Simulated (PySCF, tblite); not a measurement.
# C₆H₉GeNSi: geometry, infrared bands and NMR shifts

Aim: predict the infrared bands and NMR shifts of C₆H₉GeNSi (`N#CC1=[CH][Ge@H]([CH2][SiH3])[CH]=C1`).

The runs use tblite 0.8.0 and PySCF 2.14.0, with density-fitted response routines of our own; the level of theory stands in each step. All values are computed, except where a source is named. Atoms are numbered from 0 throughout.

## (1) The molecule as given

18 atoms, charge 0, multiplicity 1; geometry from: force field or distance geometry start.

Bonds of the start (Å): N0–C1 1.16, C1–C2 1.44, C2–C3 1.33, C3–Ge4 1.92, Ge4–C5 1.95, C5–Si6 1.87, Ge4–C7 1.91, C7–C8 1.32, C8–C2 1.47, C3–H9 1.07, Ge4–H10 1.55, C5–H11 1.11, C5–H12 1.12, Si6–H13 1.47, Si6–H14 1.47, Si6–H15 1.46, C7–H16 1.08, C8–H17 1.08.

## (2) Relaxing the molecule with GFN2-xTB

Job settings and geometry (Å):

```
{"job": {"kind": "relax", "xc": "GFN2-xTB", "basis": "xTB"}, "charge": 0, "multiplicity": 1}
N      3.879900     1.518200    -1.241400
C      2.987900     0.947000    -0.768000
C      1.910400     0.220300    -0.155500
C      1.154800    -0.628300    -0.855400
Ge    -0.205500    -1.392300     0.255200
C     -1.995000    -0.826700    -0.291800
Si    -2.041800     1.029200    -0.540500
C      0.504600    -0.327400     1.668200
C      1.537400     0.392600     1.258400
H      1.294700    -0.865500    -1.890900
H     -0.046200    -2.916600     0.472400
H     -2.266400    -1.333200    -1.237200
H     -2.721300    -1.109400     0.509400
H     -1.682900     1.699200     0.718200
H     -3.401200     1.434600    -0.939800
H     -1.086700     1.410300    -1.571700
H      0.109200    -0.306500     2.675700
H      2.059200     1.060900     1.923000
```

Started as:

```sh
> OMP_NUM_THREADS=1 python probes_run.py task.json out
```

This one command runs all jobs of the session in turn.

What it wrote:

```text
step      E/eV     max force
  0    -649.92675    1.700
  1    -649.97150    3.599
  2    -650.00036    1.990
  3    -650.04240    0.554
  4    -650.05835    0.391
  5    -650.08582    0.835
  6    -650.09990    0.457
  7    -650.10536    0.174
  8    -650.10902    0.190
  9    -650.11195    0.239
 10    -650.11435    0.160
 11    -650.11587    0.084
 12    -650.11684    0.107
 13    -650.11757    0.078
 14    -650.11838    0.098
 15    -650.11942    0.092
 16    -650.12074    0.122
 17    -650.12212    0.120
 18    -650.12320    0.093
 19    -650.12391    0.066
 20    -650.12442    0.068
 21    -650.12481    0.052
 22    -650.12511    0.044
 23    -650.12537    0.039
 24    -650.12562    0.062
 25    -650.12588    0.059
 26    -650.12615    0.055
 27    -650.12644    0.053
 28    -650.12678    0.051
 29    -650.12712    0.057
 30    -650.12738    0.041
 31    -650.12756    0.039
 32    -650.12773    0.043
 33    -650.12792    0.042
 34    -650.12814    0.032
 35    -650.12834    0.039
 36    -650.12849    0.038
 37    -650.12862    0.033
 38    -650.12875    0.038
 39    -650.12886    0.042
 40    -650.12895    0.030
 41    -650.12902    0.026
 42    -650.12911    0.031
 43    -650.12925    0.040
 44    -650.12941    0.052
 45    -650.12958    0.043
 46    -650.12972    0.038
 47    -650.12985    0.037
 48    -650.13000    0.038
 49    -650.13019    0.044
 50    -650.13037    0.032
 51    -650.13053    0.031
 52    -650.13068    0.038
 53    -650.13084    0.046
 54    -650.13098    0.038
 55    -650.13110    0.023
 56    -650.13119    0.021
 57    -650.13128    0.031
 58    -650.13138    0.034
 59    -650.13146    0.025
 60    -650.13153    0.021
 61    -650.13160    0.020
 62    -650.13168    0.023
 63    -650.13176    0.023
 64    -650.13182    0.017
 65    -650.13186    0.016
 66    -650.13191    0.021
 67    -650.13197    0.026
 68    -650.13203    0.023
 69    -650.13209    0.019
 70    -650.13215    0.018
 71    -650.13220    0.020
 72    -650.13225    0.018
 73    -650.13229    0.013
 74    -650.13232    0.012
 75    -650.13234    0.013
 76    -650.13236    0.011
 77    -650.13238    0.008
```

Step by step: (not every step is listed)

```
step  energy from step 0 (eV)  largest force (eV/Å)
   0                   0.0000                1.7004
   1                  -0.0448                3.5988
   2                  -0.0736                1.9900
   3                  -0.1157                0.5543
   4                  -0.1316                0.3913
   5                  -0.1591                0.8349
   6                  -0.1732                0.4567
   7                  -0.1786                0.1744
   8                  -0.1823                0.1895
  14                  -0.1916                0.0981
  20                  -0.1977                0.0679
  26                  -0.1994                0.0549
  32                  -0.2010                0.0430
  38                  -0.2020                0.0381
  44                  -0.2027                0.0521
  50                  -0.2036                0.0324
  56                  -0.2044                0.0206
  62                  -0.2049                0.0230
  68                  -0.2053                0.0228
  72                  -0.2055                0.0177
  73                  -0.2055                0.0135
  74                  -0.2056                0.0124
  75                  -0.2056                0.0128
  76                  -0.2056                0.0112
  77                  -0.2056                0.0076
```

Distances of close pairs at the start and the end, largest changes first:

```
   bond  before (Å)  after (Å)  change (Å)
 Ge4–C7       1.907      1.960      +0.053
 C3–Ge4       1.915      1.959      +0.044
 C5–Si6       1.873      1.903      +0.030
Ge4–H10       1.548      1.518      -0.030
 C5–H12       1.118      1.088      -0.029
 Ge4–C5       1.955      1.981      +0.026
  C1–C2       1.437      1.411      -0.026
 C5–H11       1.106      1.089      -0.017
```

The final coordinates are the input of the step that follows.

## (3) Harmonic vibrations with GFN2-xTB

Job settings and geometry (Å):

```
{"job": {"kind": "ir", "xc": "GFN2-xTB", "basis": "xTB"}, "charge": 0, "multiplicity": 1}
N      3.954820     1.470983    -1.122428
C      3.065042     0.894642    -0.683422
C      1.967382     0.187306    -0.148883
C      1.201618    -0.639781    -0.885426
Ge    -0.222051    -1.345178     0.260165
C     -2.047290    -0.810334    -0.294846
Si    -2.196469     1.065027    -0.582749
C      0.584398    -0.331360     1.730665
C      1.636366     0.349008     1.272546
H      1.394270    -0.803233    -1.932882
H     -0.117735    -2.848163     0.445482
H     -2.293190    -1.354063    -1.205599
H     -2.748511    -1.137230     0.470809
H     -1.885913     1.770944     0.662333
H     -3.573799     1.345933    -0.995344
H     -1.259552     1.465270    -1.634782
H      0.274809    -0.274332     2.760295
H      2.257045     1.000878     1.872410
```

What it wrote:

```text
mode    cm-1     km/mol
  1      33.9      1.00
  2      46.1      0.27
  3      87.6      0.75
  4     119.0      0.54
  5     131.6      4.49
  6     151.8      1.09
  7     172.4      0.82
  8     311.2     23.98
  9     321.1     14.36
 10     366.0      3.94
 11     463.6     13.42
 12     481.3      3.11
 13     490.2     17.41
 14     530.8      0.94
 15     551.6     18.86
 16     577.7     12.06
 17     603.1     22.99
 18     646.0    227.69
 19     671.2     31.80
 20     688.0    106.99
 21     694.6     52.91
 22     756.3     13.03
 23     767.4     67.65
 24     773.0    166.81
 25     777.5     98.48
 26     780.5    155.28
 27     792.9    348.11
 28     882.2     13.20
 29     909.0      0.30
 30     981.9      1.11
 31    1082.5     13.25
 32    1087.6     44.55
 33    1106.4      1.15
 34    1211.5      0.25
 35    1299.7      1.30
 36    1425.1      2.57
 37    1543.6      2.82
 38    1604.4      8.20
 39    1873.3    480.96
 40    2251.0     91.13
 41    2251.7    340.23
 42    2254.0    418.44
 43    2364.7    209.13
 44    2976.3     27.43
 45    2983.1     16.00
 46    3056.5     31.85
 47    3089.5      6.79
 48    3094.7     48.83
```

The strongest bands and the atoms that carry them (share of the mass-weighted mode):

```
cm⁻¹  km/mol                                   atoms
 646   227.7              H10 33 %, C7 18 %, C5 17 %
 773   166.8             H14 32 %, H9 27 %, H13 16 %
 780   155.3                      H15 42 %, H13 41 %
 793   348.1  H14 30 %, H15 22 %, H13 21 %, Si6 16 %
1873   481.0                                H10 99 %
2252   340.2                      H15 60 %, H13 35 %
2254   418.4                                H14 84 %
2365   209.1                        C1 60 %, N0 39 %
```

## (4) NMR shieldings: PBE0/pcSseg-1

The job, as its differences from that of step 3:

```diff
@@ -1,2 +1,2 @@
-{"job": {"kind": "ir", "xc": "GFN2-xTB", "basis": "xTB"}, "charge": 0, "multiplicity": 1}
+{"job": {"kind": "nmr", "xc": "PBE0", "basis": "pcSseg-1"}, "charge": 0, "multiplicity": 1}
 N      3.954820     1.470983    -1.122428
```

With the program's defaults for keys left out, this is: GIAO PBE0/pcSseg-1 NMR shielding, non-relativistic, gas phase.

What it wrote:

```text
coarse grid: 72280 points
cycle   1  E = -2654.1384830136  dE =  4.634e-01  |g| = 9.917e-01  |ddm| = 4.257e+00
cycle   2  E = -2653.9944398944  dE =  1.440e-01  |g| = 1.261e+00  |ddm| = 1.541e+00
cycle   3  E = -2654.2113871006  dE = -2.169e-01  |g| = 4.074e-01  |ddm| = 1.184e+00
cycle   4  E = -2654.2460626213  dE = -3.468e-02  |g| = 9.343e-02  |ddm| = 3.614e-01
cycle   5  E = -2654.2476490591  dE = -1.586e-03  |g| = 1.348e-02  |ddm| = 8.906e-02
cycle   6  E = -2654.2476891124  dE = -4.005e-05  |g| = 6.256e-03  |ddm| = 1.948e-02
cycle   7  E = -2654.2476980743  dE = -8.962e-06  |g| = 2.326e-03  |ddm| = 7.786e-03
final grid: 151552 points
cycle   8  E = -2654.2476215263  dE =  3.468e-06  |g| = 4.252e-03  |ddm| = 6.672e-03
cycle   9  E = -2654.2476070557  dE =  1.447e-05  |g| = 8.378e-03  |ddm| = 1.210e-02
cycle  10  E = -2654.2476264874  dE = -1.943e-05  |g| = 2.970e-04  |ddm| = 8.087e-03
cycle  11  E = -2654.2476265067  dE = -1.934e-08  |g| = 1.122e-04  |ddm| = 3.639e-04
cycle  12  E = -2654.2476265095  dE = -2.764e-09  |g| = 1.485e-05  |ddm| = 9.438e-05
cycle  13  E = -2654.2476265095  dE = -4.684e-11  |g| = 3.473e-06  |ddm| = 1.562e-05
converged SCF energy = -2654.2476265095

GIAO shielding tensors (ppm)
atom      isotropic    diamagn.    paramagn.     s11        s22        s33       span
  0 N      -50.063     340.894    -390.957   -194.999   -184.640    229.449    424.448
  1 C       64.508     257.394    -192.885    -57.903    -42.195    293.622    351.525
  2 C       51.455     258.955    -207.500    -59.289     74.874    138.780    198.069
  3 C       27.765     256.667    -228.903    -90.987      5.836    168.444    259.431
  4 Ge    1383.795    2754.958   -1371.163   1259.669   1435.935   1455.782    196.113
  5 C      195.573     255.364     -59.791    187.199    198.774    200.745     13.546
  6 Si     424.675     879.513    -454.838    401.652    403.446    468.926     67.274
  7 C       46.398     259.354    -212.955    -59.059     28.939    169.314    228.373
  8 C       34.908     250.894    -215.986    -81.892     52.188    134.428    216.320
  9 H       24.298      32.654      -8.356     21.367     24.340     27.187      5.820
 10 H       26.345      28.349      -2.005     19.734     20.588     38.712     18.978
 11 H       31.403      30.430       0.973     25.794     28.297     40.117     14.324
 12 H       31.393      30.017       1.376     25.692     28.248     40.239     14.547
 13 H       27.880      29.774      -1.894     23.760     27.592     32.287      8.527
 14 H       27.656      28.436      -0.780     23.649     24.992     34.326     10.676
 15 H       27.912      30.044      -2.132     23.583     27.950     32.203      8.620
 16 H       25.122      31.607      -6.485     23.647     24.430     27.289      3.643
 17 H       24.523      30.411      -5.888     22.501     23.036     28.031      5.530
```

Run time: 2 min. Hardware: 1 thread of Arm Neoverse V1, shared host; peak memory 1 GiB.

The references, computed at this level on geometries of the same kind, shield at (ppm): 1H TMS 31.72, 13C TMS 186.9, 29Si TMS 349.2, 15N NH3 267.7, 73Ge GeMe4 1331. Their shielding less the atom's gives the shift. The references are single molecules in the gas phase, so shifts against H2O, NH3, PH3, H3PO4 or CFCl3 are not on the usual liquid scales and can be off by tens of ppm. Atoms listed in one row are averaged.

```
        atoms                                                  environment  σ (ppm)  δ (ppm)
           C3                                                    alkene CH     27.8    159.2
           C8                                                    alkene CH     34.9    152.0
           C7                                                    alkene CH     46.4    140.5
           C2                              fully substituted alkene carbon     51.5    135.5
           C1                                               nitrile carbon     64.5    122.4
           C5                                  sp3 CH2 bonded to Ge and Si    195.6     -8.6
           H9                                     hydrogen on an alkene CH    24.30     7.42
          H17                                     hydrogen on an alkene CH    24.52     7.19
          H16                                     hydrogen on an alkene CH    25.12     6.60
          H10  hydrogen on a germanium bonded to 3 C, in a 5-membered ring    26.34     5.37
H13, H14, H15                            hydrogen on a silicon bonded to C    27.82     3.90
          H12                   hydrogen on an sp3 CH2 bonded to Ge and Si    31.39     0.32
          H11                   hydrogen on an sp3 CH2 bonded to Ge and Si    31.40     0.31
           N0                                             nitrile nitrogen    -50.1    317.8
          Ge4             germanium bonded to 3 C, H, in a 5-membered ring     1384      -53
          Si6                                     silicon bonded to C, 3 H    424.7    -75.5
```

The run also stored atomic charges by several schemes (e):

```
atoms  Mulliken    IAO  Hirshfeld  ESP fit
   N0     -0.24  -0.24      -0.22    -0.46
   C1      0.15   0.14       0.08     0.39
   C2     -0.20  -0.04       0.01     0.02
   C3     -0.31  -0.36      -0.11    -0.38
  Ge4      0.77   0.77       0.38     0.58
   C5     -0.78  -0.77      -0.23    -0.48
  Si6      0.51   0.61       0.31     0.49
   C7     -0.39  -0.39      -0.13    -0.39
   C8      0.03  -0.13      -0.04    -0.13
```

Mayer bond orders: N0–C1 3.03, C1–C2 1.03, C2–C3 1.68, C3–Ge4 0.85, Ge4–C5 0.98, C5–Si6 0.88, Ge4–C7 0.89, C7–C8 1.79, C8–C2 1.03.

Ring of atoms C2, C3, Ge4, C7, C8: NICS(0) -0.5, NICS(1) -2.6, NICS(1)zz -0.8 ppm (means of both faces).

Orbitals, density, ELF and potential are computed afterwards from the orbital file.

Frontier orbitals at PBE0/pcSseg-1, with the share of their density that lies nearest to each atom:

```
orbital  energy (eV)                                                 lies on
   HOMO        -7.33  C3, C7 about 26 % each; C2, C8 about 14 % each; N0 7 %
   LUMO        -2.36                 C3 26 %; C2, C7 about 15 % each; C8 8 %
```

ELF in a plane through or near 4 of the atoms.

Ten even steps from ' ' (0.00) to '@' (1.00):
```
                                                        
                                                        
                                                        
                                                        
                  ..::::::..                            
                ::==++++**++--::      --==..            
                ::==++**##%%==--::..++@@@@##            
                ::====--****....====%%@@@@@@::          
                --**++  ::--....****##@@@@##..          
          ......++++++::..::::--****--**==..            
        ..==++**##::==**--::....++%%@@%%::              
    ..--==####..%%##++%%++::    ::******::..            
    ::**####%%++==##==**==..  ::++--..::==++++..        
    ++%%@@##--%%**==  ....  --@@@@@@++::**%%%%--        
    ==%%@@%%##**++::        ##@@@@@@##::==####..        
    ..**%%%%##==::          %%@@@@@@++    ....          
      ::==++==::            ==%%@@##::                  
                                                        
                                                        
                                                        
```
The map spans 13.1 Å across and 9.8 Å up, centred on the molecule. Atoms in the plane (x, y in Å): N0 (-4.0, -1.8), C1 (-3.1, -1.1), C2 (-2.0, -0.2), H12 (2.8, 1.1).

On the surface of density 0.002 e/bohr³ the electrostatic potential runs from -1.76 V near N0 to 1.34 V near Ge4.

## (5) Summary of results

| quantity | value |
| --- | --- |
| strongest single infrared mode (GFN2-xTB) | 1873 cm⁻¹, 481 km/mol |
| zero-point energy (GFN2-xTB) | 74.5 kcal/mol |
| 13C shifts against TMS (PBE0/pcSseg-1) | 159.2, 152.0, 140.5, 135.5, 122.4, -8.6 ppm |
| 1H shifts against TMS (PBE0/pcSseg-1, means over atoms taken as alike) | 7.42, 7.19, 6.60, 5.37, 3.90, 0.32, 0.31 ppm |
| 15N shifts against NH3 (PBE0/pcSseg-1) | 317.8 ppm |
| 73Ge shifts against GeMe4 (PBE0/pcSseg-1) | -53 ppm |
| 29Si shifts against TMS (PBE0/pcSseg-1) | -75.5 ppm |
| surface potential, least and greatest | -1.76 V and 1.34 V |

What this shows: The optimisation took 77 steps and gained 0.206 eV; among the close pairs (by a distance rule), Ge4–C7 changed most, from 1.907 to 1.960 Å. All 48 modes are real, so the xTB geometry is a minimum. The strongest single mode, at 1873 cm⁻¹, moves mainly H10. Unscaled tight-binding wavenumbers are off by several per cent, some by more. Its intensities can rank the bands wrongly. At PBE0/pcSseg-1: The largest span, 424 ppm, is at N0, where the paramagnetic term is -391 ppm. At PBE0/pcSseg-1, counted by nearest atom on the grid, the HOMO lies on C3, C7 about 26 % each; C2, C8 about 14 % each, the LUMO on C3 26 %; C2, C7 about 15 % each. Spin-orbit coupling is left out, which matters for shieldings and couplings at and beside the heavy atoms.
